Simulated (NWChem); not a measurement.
System meant: C3H6Si; SMILES C(#C[SiH3])C

Here is an NWChem input.

```
start job
memory heap 200 mb stack 900 mb global 1100 mb
geometry units angstroms noautosym nocenter noautoz
  C      2.649785    -0.142153    -0.343984
  C      1.212838    -0.065170    -0.157261
  C      0.005238    -0.001089    -0.001690
  Si    -1.803395     0.096612     0.233986
  H      3.150563     0.745355     0.073648
  H      2.905313    -0.203114    -1.413497
  H      3.065563    -1.031661     0.154736
  H     -2.497517    -0.824684    -0.714395
  H     -2.278171     1.490304    -0.015212
  H     -2.159189    -0.292867     1.630956
end
basis spherical
  * library 6-31g*
end
dft
  xc m06-l
  iterations 150
end
property
  shielding 6 1 2 3 4 5 8
end
task dft property
```

End of the output:

```
 Vector   22  Occ=0.000000D+00  E= 4.901918D-02
              MO Center= -2.0D+00,  1.1D-01,  2.6D-01, r^2= 4.5D+00
   Bfn.  Coefficient  Atom+Function         Bfn.  Coefficient  Atom+Function
  ----- ------------  ---------------      ----- ------------  ---------------
    53      1.241262   4 Si px               34     -0.744797   3 C  s
    35      0.500174   3 C  px                6     -0.439187   1 C  s
    49      0.394364   4 Si px               68      0.337050   8 H  s
    70      0.338403   9 H  s                72      0.338709  10 H  s
    21      0.241917   2 C  px               55     -0.164064   4 Si pz

 center of mass
 --------------
 x =  -0.04953312 y =   0.00227724 z =   0.00607220

 moments of inertia (a.u.)
 ------------------
          49.013626759632          44.513094373699         107.735685538987
          44.513094373699         876.809044864125          -5.768220047667
         107.735685538987          -5.768220047667         865.212218335003

     Multipole analysis of the density
     ---------------------------------

     L   x y z        total         alpha         beta         nuclear
     -   - - -        -----         -----         ----         -------
     0   0 0 0     -0.000000    -19.000000    -19.000000     38.000000

     1   1 0 0      0.623289      0.173507      0.173507      0.276274
     1   0 1 0     -0.033413     -0.002939     -0.002939     -0.027535
     1   0 0 1     -0.081066     -0.016373     -0.016373     -0.048320

     2   2 0 0    -19.607630   -260.384991   -260.384991    501.162352
     2   1 1 0     -0.274737     12.863333     12.863333    -26.001402
     2   1 0 1     -0.666181     31.134869     31.134869    -62.935919
     2   0 2 0    -24.726224    -21.157614    -21.157614     17.589005
     2   0 1 1      0.035817     -1.665066     -1.665066      3.365948
     2   0 0 2    -24.654599    -24.509621    -24.509621     24.364642

          -----------------------------------------
          Chemical Shielding Tensors (GIAO, in ppm)
          -----------------------------------------

 ------------------------------------------------------------------------
  xm06: d2 not coded                    0
 ------------------------------------------------------------------------
 ------------------------------------------------------------------------
  current input line :
    25: task dft property
 ------------------------------------------------------------------------
 ------------------------------------------------------------------------
 This error has not yet been assigned to a category
 ------------------------------------------------------------------------
 For more information see the NWChem manual at https://nwchemgit.github.io

0: xm06: d2 not coded:Received an Error in Communication
```

Q: Can this run be used? If not, why, and what is the fix?

A: The run crashed. Cause: this functional's second derivatives, which shieldings need, aren't coded here; the fix takes a hybrid GGA instead. This input runs:
```
start job
memory heap 200 mb stack 900 mb global 1100 mb
geometry units angstroms noautosym nocenter noautoz
  C      2.649785    -0.142153    -0.343984
  C      1.212838    -0.065170    -0.157261
  C      0.005238    -0.001089    -0.001690
  Si    -1.803395     0.096612     0.233986
  H      3.150563     0.745355     0.073648
  H      2.905313    -0.203114    -1.413497
  H      3.065563    -1.031661     0.154736
  H     -2.497517    -0.824684    -0.714395
  H     -2.278171     1.490304    -0.015212
  H     -2.159189    -0.292867     1.630956
end
basis spherical
  C library 6-31g*
  Si library 6-31g*
  H library 6-31g*
end
dft
  xc pbe0
  iterations 150
end
property
  shielding 6 1 2 3 4 5 8
end
task dft property
```
It converges to -407.06534 Ha (PBE0/6-31G* (spherical d), GIAO).
